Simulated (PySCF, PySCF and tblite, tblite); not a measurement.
# C₆H₁₂O₃S: telling isomers apart by computed NMR

Aim: see whether computed shieldings tell isomers of C₆H₁₂O₃S apart.

Computed with tblite 0.8.0 (tight binding) and PySCF 2.14.0 (DFT, with response routines of our own); each step states its level. Atoms count from 0 throughout.

## (1) The molecule as given

22 atoms, charge 0, multiplicity 1; geometry from: MMFF94s geometry. This is the first candidate.

Bonds of the start (Å): C0–H10 1.10, C0–H11 1.09, C0–H12 1.08, C0–O1 1.43, C2–C3 1.54, C2–H13 1.09, C2–S7 1.83, C3–C4 1.52, C3–H14 1.10, C3–H15 1.08, C4–C5 1.52, C4–H16 1.10, C4–H17 1.10, C5–C6 1.52, C5–H18 1.10, C5–S7 1.81, C6–H19 1.09, C6–H20 1.10, C6–H21 1.09, O1–C2 1.45, S7–O8 1.45, S7–O9 1.44.

## (2) GFN2-xTB relaxation, isomer A, conformer 1

What the job is given:

```
{"job": {"xc": "GFN2-xTB", "basis": "xTB", "kind": "relax"}, "charge": 0, "multiplicity": 1}
C      3.002700     0.740200    -0.288800
O      1.878800     0.017900    -0.806000
C      1.094400    -0.563700     0.259400
C      0.177100    -1.614300    -0.391300
C     -1.066500    -0.886200    -0.875600
C     -1.574200    -0.066400     0.305000
C     -2.544500     1.027700    -0.092500
S     -0.077600     0.568400     1.096400
O     -0.128500     0.214500     2.501500
O      0.140000     1.929200     0.669500
H      2.672200     1.553100     0.368200
H      3.668600     0.069700     0.250700
H      3.529400     1.176400    -1.124500
H      1.733800    -1.024700     1.008100
H     -0.123300    -2.352500     0.372700
H      0.673100    -2.146300    -1.191600
H     -0.796000    -0.228300    -1.719400
H     -1.831100    -1.590500    -1.234000
H     -2.040200    -0.734300     1.041800
H     -3.443100     0.593400    -0.525000
H     -2.845900     1.621200     0.788600
H     -2.109500     1.714700    -0.819500
```

Run with:

```bash
> OMP_NUM_THREADS=1 python ens_run.py task.json out
```

This one command runs the whole study; its stages follow in the order run.

What it wrote:

```text
step      E/eV     max force
  0    -936.06729    2.290
  1    -936.19431    0.899
  2    -936.23633    0.447
  3    -936.25275    0.291
  4    -936.26354    0.266
  5    -936.26859    0.178
  6    -936.27276    0.177
  7    -936.27591    0.133
  8    -936.27803    0.104
  9    -936.27943    0.076
 10    -936.28023    0.078
 11    -936.28096    0.075
 12    -936.28185    0.057
 13    -936.28280    0.061
 14    -936.28369    0.065
 15    -936.28458    0.071
 16    -936.28567    0.092
 17    -936.28703    0.101
 18    -936.28841    0.069
 19    -936.28954    0.070
 20    -936.29049    0.073
 21    -936.29152    0.077
 22    -936.29276    0.086
 23    -936.29400    0.084
 24    -936.29494    0.058
 25    -936.29558    0.057
 26    -936.29606    0.052
 27    -936.29649    0.042
 28    -936.29689    0.038
 29    -936.29689    0.038
 30    -936.29707    0.031
 31    -936.29744    0.028
 32    -936.29753    0.029
 33    -936.29783    0.032
 34    -936.29801    0.038
 35    -936.29820    0.036
 36    -936.29836    0.033
 37    -936.29850    0.027
 38    -936.29865    0.027
 39    -936.29881    0.027
 40    -936.29897    0.024
 41    -936.29912    0.026
 42    -936.29925    0.023
 43    -936.29937    0.027
 44    -936.29947    0.024
 45    -936.29956    0.020
 46    -936.29964    0.020
 47    -936.29973    0.020
 48    -936.29982    0.023
 49    -936.29993    0.021
 50    -936.30007    0.027
 51    -936.30024    0.032
 52    -936.30043    0.034
 53    -936.30062    0.039
 54    -936.30083    0.039
 55    -936.30110    0.050
 56    -936.30142    0.057
 57    -936.30175    0.038
 58    -936.30199    0.026
 59    -936.30214    0.022
 60    -936.30227    0.029
 61    -936.30240    0.028
 62    -936.30252    0.027
 63    -936.30264    0.022
 64    -936.30276    0.028
 65    -936.30288    0.027
 66    -936.30296    0.016
 67    -936.30302    0.014
 68    -936.30305    0.014
 69    -936.30309    0.014
 70    -936.30313    0.012
 71    -936.30317    0.012
 72    -936.30321    0.016
 73    -936.30326    0.018
 74    -936.30330    0.014
 75    -936.30334    0.015
 76    -936.30337    0.016
 77    -936.30341    0.016
 78    -936.30346    0.018
 79    -936.30351    0.014
 80    -936.30354    0.010
 81    -936.30356    0.010
 82    -936.30358    0.010
 83    -936.30360    0.013
 84    -936.30364    0.014
 85    -936.30369    0.016
 86    -936.30375    0.015
 87    -936.30381    0.017
 88    -936.30389    0.018
 89    -936.30398    0.021
 90    -936.30408    0.024
 91    -936.30423    0.031
 92    -936.30441    0.041
 93    -936.30459    0.037
 94    -936.30474    0.036
 95    -936.30484    0.025
 96    -936.30493    0.022
 97    -936.30504    0.023
 98    -936.30515    0.020
 99    -936.30525    0.022
100    -936.30536    0.024
101    -936.30548    0.026
102    -936.30562    0.025
103    -936.30576    0.028
104    -936.30584    0.032
105    -936.30592    0.018
106    -936.30598    0.016
107    -936.30604    0.017
108    -936.30610    0.017
109    -936.30617    0.019
110    -936.30623    0.019
111    -936.30628    0.016
112    -936.30635    0.018
113    -936.30644    0.020
114    -936.30654    0.020
115    -936.30665    0.019
116    -936.30675    0.023
117    -936.30685    0.027
118    -936.30696    0.025
119    -936.30706    0.019
120    -936.30713    0.023
121    -936.30718    0.016
122    -936.30722    0.015
123    -936.30729    0.012
124    -936.30731    0.011
125    -936.30734    0.010
126    -936.30735    0.009
127    -936.30736    0.008
128    -936.30738    0.007
129    -936.30739    0.006
130    -936.30739    0.005
131    -936.30739    0.005
132    -936.30740    0.007
133    -936.30741    0.007
134    -936.30741    0.007
135    -936.30742    0.006
136    -936.30742    0.006
137    -936.30743    0.006
138    -936.30744    0.005
139    -936.30744    0.005
140    -936.30744    0.005
141    -936.30745    0.006
142    -936.30745    0.006
143    -936.30746    0.006
144    -936.30746    0.006
145    -936.30747    0.006
146    -936.30747    0.005
147    -936.30748    0.005
148    -936.30748    0.004
```

Hardware: 1 thread of Arm Neoverse N1, shared host.

Gain 0.240 eV; displacement 0.25 Å root mean square.

GFN2-xTB relaxation, isomer A, conformer 2:

What the job is given:

```
{"job": {"xc": "GFN2-xTB", "basis": "xTB", "kind": "relax"}, "charge": 0, "multiplicity": 1}
C      3.165500    -0.500500     0.026400
O      2.078000     0.118100     0.722300
C      1.012300     0.474900    -0.136900
C     -0.048800     1.242400     0.668800
C     -1.306100     1.290600    -0.177900
C     -1.579200    -0.133000    -0.689700
C     -2.417700    -0.940100     0.282100
S      0.064200    -0.846300    -0.935100
O      0.354700    -0.834800    -2.359600
O      0.168900    -2.074800    -0.164500
H      3.962100    -0.691200     0.736700
H      2.846400    -1.455200    -0.406400
H      3.528500     0.171300    -0.743600
H      1.380400     1.130400    -0.942100
H      0.305200     2.245200     0.942200
H     -0.251100     0.715400     1.634000
H     -2.154600     1.708900     0.369000
H     -1.121100     1.945600    -1.043300
H     -2.076700    -0.093600    -1.653800
H     -2.576400    -1.955300    -0.089100
H     -1.944800    -1.024000     1.271900
H     -3.400100    -0.474600     0.428300
```

What it wrote:

```text
step      E/eV     max force
  0    -936.04282    2.230
  1    -936.16361    0.947
  2    -936.20693    0.618
  3    -936.22586    0.430
  4    -936.23588    0.259
  5    -936.24243    0.181
  6    -936.24681    0.161
  7    -936.24978    0.132
  8    -936.25232    0.102
  9    -936.25356    0.067
 10    -936.25425    0.068
 11    -936.25487    0.084
 12    -936.25563    0.083
 13    -936.25639    0.058
 14    -936.25703    0.052
 15    -936.25758    0.054
 16    -936.25820    0.057
 17    -936.25893    0.060
 18    -936.25966    0.061
 19    -936.26029    0.061
 20    -936.26090    0.062
 21    -936.26163    0.067
 22    -936.26250    0.086
 23    -936.26331    0.088
 24    -936.26392    0.055
 25    -936.26443    0.048
 26    -936.26494    0.052
 27    -936.26548    0.069
 28    -936.26598    0.057
 29    -936.26645    0.050
 30    -936.26692    0.044
 31    -936.26738    0.048
 32    -936.26774    0.044
 33    -936.26799    0.038
 34    -936.26799    0.038
 35    -936.26810    0.035
 36    -936.26839    0.022
 37    -936.26845    0.021
 38    -936.26860    0.023
 39    -936.26870    0.033
 40    -936.26879    0.024
 41    -936.26887    0.019
 42    -936.26898    0.027
 43    -936.26910    0.030
 44    -936.26925    0.029
 45    -936.26940    0.026
 46    -936.26952    0.024
 47    -936.26964    0.026
 48    -936.26978    0.029
 49    -936.26995    0.031
 50    -936.27014    0.026
 51    -936.27030    0.026
 52    -936.27046    0.029
 53    -936.27065    0.034
 54    -936.27087    0.035
 55    -936.27107    0.031
 56    -936.27124    0.031
 57    -936.27143    0.041
 58    -936.27167    0.043
 59    -936.27197    0.037
 60    -936.27226    0.035
 61    -936.27254    0.039
 62    -936.27283    0.044
 63    -936.27318    0.049
 64    -936.27360    0.053
 65    -936.27409    0.052
 66    -936.27468    0.081
 67    -936.27536    0.082
 68    -936.27602    0.059
 69    -936.27651    0.046
 70    -936.27675    0.070
 71    -936.27710    0.071
 72    -936.27747    0.055
 73    -936.27835    0.048
 74    -936.27895    0.069
 75    -936.27949    0.063
 76    -936.27993    0.051
 77    -936.28028    0.040
 78    -936.28051    0.040
 79    -936.28069    0.043
 80    -936.28084    0.029
 81    -936.28100    0.033
 82    -936.28115    0.035
 83    -936.28134    0.032
 84    -936.28146    0.025
 85    -936.28155    0.020
 86    -936.28163    0.023
 87    -936.28172    0.025
 88    -936.28184    0.034
 89    -936.28198    0.037
 90    -936.28215    0.034
 91    -936.28231    0.039
 92    -936.28246    0.036
 93    -936.28261    0.027
 94    -936.28277    0.025
 95    -936.28290    0.031
 96    -936.28305    0.033
 97    -936.28319    0.024
 98    -936.28332    0.023
 99    -936.28341    0.017
100    -936.28346    0.014
101    -936.28350    0.014
102    -936.28354    0.015
103    -936.28358    0.014
104    -936.28361    0.013
105    -936.28365    0.017
106    -936.28370    0.016
107    -936.28377    0.018
108    -936.28390    0.030
109    -936.28406    0.035
110    -936.28424    0.029
111    -936.28442    0.025
112    -936.28461    0.028
113    -936.28484    0.036
114    -936.28515    0.040
115    -936.28550    0.033
116    -936.28580    0.033
117    -936.28598    0.029
118    -936.28608    0.042
119    -936.28618    0.043
120    -936.28630    0.029
121    -936.28646    0.034
122    -936.28656    0.019
123    -936.28669    0.022
124    -936.28684    0.027
125    -936.28705    0.032
126    -936.28725    0.029
127    -936.28743    0.022
128    -936.28758    0.022
129    -936.28769    0.031
130    -936.28779    0.031
131    -936.28789    0.018
132    -936.28796    0.012
133    -936.28798    0.011
134    -936.28801    0.011
135    -936.28803    0.008
136    -936.28805    0.006
137    -936.28805    0.007
138    -936.28806    0.006
139    -936.28807    0.008
140    -936.28808    0.009
141    -936.28809    0.006
142    -936.28810    0.006
143    -936.28811    0.007
144    -936.28812    0.009
145    -936.28814    0.009
146    -936.28815    0.008
147    -936.28816    0.006
148    -936.28817    0.007
149    -936.28817    0.006
150    -936.28818    0.005
151    -936.28819    0.006
152    -936.28819    0.006
153    -936.28820    0.005
154    -936.28820    0.006
155    -936.28821    0.005
156    -936.28821    0.007
157    -936.28822    0.006
158    -936.28823    0.006
159    -936.28824    0.007
160    -936.28825    0.006
161    -936.28825    0.005
162    -936.28826    0.004
163    -936.28826    0.004
```

Hardware: 1 thread of Arm Neoverse N1, shared host.

Gain 0.245 eV; displacement 0.49 Å root mean square.

## (3) Shieldings, isomer A, conformer 1: PBE0/6-31G*

What the job is given:

```
{"job": {"xc": "PBE0", "basis": "6-31G*", "kind": "nmr", "pop": true}, "charge": 0, "multiplicity": 1}
C      2.775259     0.888620    -0.375526
O      1.756114    -0.004258    -0.786218
C      1.132903    -0.683247     0.243149
C      0.166390    -1.713768    -0.303258
C     -1.048287    -0.949784    -0.840935
C     -1.603052    -0.090037     0.279213
C     -2.357537     1.139372    -0.168195
S     -0.066728     0.403000     1.185080
O     -0.139064    -0.077422     2.541884
O      0.221246     1.802388     1.007814
H      2.364500     1.701598     0.225633
H      3.544161     0.358784     0.197831
H      3.208734     1.285505    -1.291011
H      1.837857    -1.081973     0.981836
H     -0.134218    -2.380153     0.505971
H      0.637366    -2.295752    -1.095681
H     -0.718996    -0.309393    -1.661181
H     -1.799695    -1.643623    -1.220705
H     -2.168353    -0.681010     0.998815
H     -3.209771     0.865811    -0.788359
H     -2.713735     1.696728     0.694473
H     -1.695504     1.787998    -0.736955
```

What it wrote:

```text
coarse grid: 18840 points
cycle   1  E = -858.7962517808  dE =  2.113e+00  |g| = 1.195e+00  |ddm| = 4.531e+00
cycle   2  E = -858.1047490780  dE =  6.915e-01  |g| = 2.246e+00  |ddm| = 3.319e+00
cycle   3  E = -859.0647570800  dE = -9.600e-01  |g| = 2.235e-01  |ddm| = 2.402e+00
cycle   4  E = -859.0751071307  dE = -1.035e-02  |g| = 9.351e-02  |ddm| = 3.377e-01
cycle   5  E = -859.0768815999  dE = -1.774e-03  |g| = 2.891e-02  |ddm| = 1.005e-01
cycle   6  E = -859.0770446762  dE = -1.631e-04  |g| = 6.809e-03  |ddm| = 2.994e-02
cycle   7  E = -859.0770521061  dE = -7.430e-06  |g| = 3.221e-03  |ddm| = 8.750e-03
cycle   8  E = -859.0770541327  dE = -2.027e-06  |g| = 5.999e-04  |ddm| = 3.301e-03
final grid: 177088 points
cycle   9  E = -858.9788321496  dE = -2.880e-05  |g| = 1.322e-02  |ddm| = 2.980e-02
cycle  10  E = -858.9787953908  dE =  3.676e-05  |g| = 1.875e-02  |ddm| = 2.987e-02
cycle  11  E = -858.9788716849  dE = -7.629e-05  |g| = 2.840e-03  |ddm| = 1.867e-02
cycle  12  E = -858.9788732951  dE = -1.610e-06  |g| = 2.755e-04  |ddm| = 2.579e-03
cycle  13  E = -858.9788733052  dE = -1.007e-08  |g| = 1.669e-04  |ddm| = 3.765e-04
cycle  14  E = -858.9788733103  dE = -5.148e-09  |g| = 4.537e-05  |ddm| = 1.810e-04
cycle  15  E = -858.9788733107  dE = -3.495e-10  |g| = 1.985e-05  |ddm| = 5.659e-05
converged SCF energy = -858.9788733107

GIAO shielding tensors (ppm)
atom      isotropic    diamagn.    paramagn.     s11        s22        s33       span
  0 C      139.475     245.428    -105.953    110.167    116.692    191.566     81.400
  1 O      292.389     393.664    -101.275    249.016    294.183    333.968     84.951
  2 C      104.661     254.079    -149.418     83.782    100.191    130.010     46.228
  3 C      167.373     248.557     -81.184    158.483    167.190    176.444     17.961
  4 C      166.798     248.214     -81.416    148.401    167.710    184.283     35.882
  5 C      139.065     255.534    -116.469    115.813    128.541    172.840     57.027
  6 C      180.664     247.878     -67.214    172.398    176.734    192.861     20.462
  7 S      210.944    1049.276    -838.332    117.129    239.241    276.461    159.333
  8 O      138.030     396.150    -258.121     86.153    127.962    199.974    113.821
  9 O      159.152     398.301    -239.149    108.089    154.155    215.213    107.124
 10 H       27.455      28.674      -1.219     20.822     29.081     32.461     11.639
 11 H       29.184      28.895       0.290     25.434     26.712     35.407      9.973
 12 H       28.785      29.189      -0.403     24.765     26.211     35.381     10.616
 13 H       28.537      31.848      -3.311     25.545     28.715     31.351      5.806
 14 H       30.558      31.309      -0.751     26.963     28.117     36.594      9.631
 15 H       30.431      30.477      -0.046     26.166     28.256     36.870     10.703
 16 H       30.508      32.126      -1.618     26.928     30.243     34.352      7.424
 17 H       30.404      31.156      -0.752     25.317     28.891     37.004     11.687
 18 H       29.848      32.164      -2.315     27.031     28.441     34.074      7.044
 19 H       31.279      29.367       1.912     26.618     29.079     38.139     11.521
 20 H       30.944      28.996       1.947     26.316     28.648     37.867     11.551
 21 H       31.159      30.112       1.048     27.086     30.854     35.538      8.452
```

Run time: 54 s. Hardware: 1 thread of Arm Neoverse N1, shared host.

This run: HOMO -7.02 eV, LUMO 1.48 eV; dipole 3.89 D.

## (4) Shieldings, isomer A, conformer 2: PBE0/6-31G*

What the job is given:

```
{"job": {"xc": "PBE0", "basis": "6-31G*", "kind": "nmr", "pop": false}, "charge": 0, "multiplicity": 1}
C      2.874974    -0.756786     0.287326
O      1.741493    -0.075277     0.791526
C      0.997557     0.590049    -0.162412
C     -0.091609     1.420385     0.495744
C     -1.393385     1.312703    -0.308296
C     -1.644126    -0.142815    -0.652852
C     -2.013772    -1.038978     0.506385
S      0.031494    -0.591529    -1.257865
O      0.169842    -0.136898    -2.618693
O      0.348851    -1.970956    -0.998667
H      3.384649    -1.168070     1.155722
H      2.579018    -1.562515    -0.386883
H      3.540085    -0.062813    -0.238731
H      1.619490     1.159417    -0.864819
H      0.211639     2.464183     0.580479
H     -0.233010     1.030200     1.504916
H     -2.218734     1.742142     0.261333
H     -1.285055     1.871116    -1.240256
H     -2.328596    -0.252757    -1.491211
H     -2.072986    -2.069256     0.165117
H     -1.254039    -0.991523     1.281625
H     -2.974191    -0.750636     0.930506
```

What it wrote:

```text
coarse grid: 18840 points
cycle   1  E = -858.7928114336  dE =  2.120e+00  |g| = 1.196e+00  |ddm| = 4.538e+00
cycle   2  E = -858.0956159090  dE =  6.972e-01  |g| = 2.255e+00  |ddm| = 3.367e+00
cycle   3  E = -859.0618609907  dE = -9.662e-01  |g| = 2.246e-01  |ddm| = 2.438e+00
cycle   4  E = -859.0723853406  dE = -1.052e-02  |g| = 9.262e-02  |ddm| = 3.356e-01
cycle   5  E = -859.0741343958  dE = -1.749e-03  |g| = 2.972e-02  |ddm| = 1.001e-01
cycle   6  E = -859.0743028161  dE = -1.684e-04  |g| = 8.047e-03  |ddm| = 3.218e-02
cycle   7  E = -859.0743140058  dE = -1.119e-05  |g| = 3.185e-03  |ddm| = 1.004e-02
cycle   8  E = -859.0743159876  dE = -1.982e-06  |g| = 5.955e-04  |ddm| = 3.327e-03
final grid: 177088 points
cycle   9  E = -858.9767361327  dE = -3.621e-05  |g| = 1.341e-02  |ddm| = 3.604e-02
cycle  10  E = -858.9766964791  dE =  3.965e-05  |g| = 1.927e-02  |ddm| = 3.056e-02
cycle  11  E = -858.9767767366  dE = -8.026e-05  |g| = 2.831e-03  |ddm| = 1.923e-02
cycle  12  E = -858.9767783394  dE = -1.603e-06  |g| = 3.064e-04  |ddm| = 2.639e-03
cycle  13  E = -858.9767783524  dE = -1.306e-08  |g| = 1.757e-04  |ddm| = 4.148e-04
cycle  14  E = -858.9767783581  dE = -5.668e-09  |g| = 4.976e-05  |ddm| = 1.973e-04
cycle  15  E = -858.9767783585  dE = -4.206e-10  |g| = 2.197e-05  |ddm| = 6.237e-05
converged SCF energy = -858.9767783585

GIAO shielding tensors (ppm)
atom      isotropic    diamagn.    paramagn.     s11        s22        s33       span
  0 C      140.422     245.246    -104.824    110.611    119.167    191.488     80.877
  1 O      286.569     392.565    -105.996    258.427    282.460    318.821     60.394
  2 C      104.026     253.451    -149.425     83.072     97.603    131.404     48.332
  3 C      168.462     247.786     -79.324    148.446    168.976    187.965     39.519
  4 C      171.616     247.519     -75.903    157.879    174.186    182.784     24.905
  5 C      141.170     254.683    -113.513    117.970    133.253    172.289     54.319
  6 C      182.667     250.110     -67.443    167.710    185.226    195.065     27.355
  7 S      212.152    1048.851    -836.699    109.352    232.465    294.640    185.289
  8 O      150.621     396.140    -245.519     98.277    153.686    199.900    101.623
  9 O      153.701     398.145    -244.443    104.048    149.042    208.014    103.967
 10 H       28.785      28.917      -0.132     24.751     26.235     35.368     10.617
 11 H       27.567      28.427      -0.860     21.126     28.860     32.714     11.588
 12 H       29.261      28.773       0.488     25.698     26.681     35.404      9.707
 13 H       28.458      32.126      -3.668     26.210     28.668     30.497      4.287
 14 H       30.065      30.603      -0.538     25.285     28.458     36.451     11.166
 15 H       30.440      31.790      -1.351     27.170     29.526     34.623      7.453
 16 H       30.665      30.569       0.096     26.236     28.294     37.464     11.228
 17 H       30.264      30.882      -0.618     26.445     27.756     36.590     10.145
 18 H       29.806      30.967      -1.161     26.077     28.819     34.523      8.446
 19 H       30.793      30.096       0.697     25.978     29.358     37.044     11.066
 20 H       31.183      31.605      -0.422     26.573     31.894     35.082      8.509
 21 H       31.574      30.191       1.383     26.920     28.877     38.925     12.005
```

It took 50 s on 1 thread of Arm Neoverse N1, shared host.

This run: HOMO -7.00 eV, LUMO 1.54 eV; dipole 3.99 D.

[end of part 1 of 4]
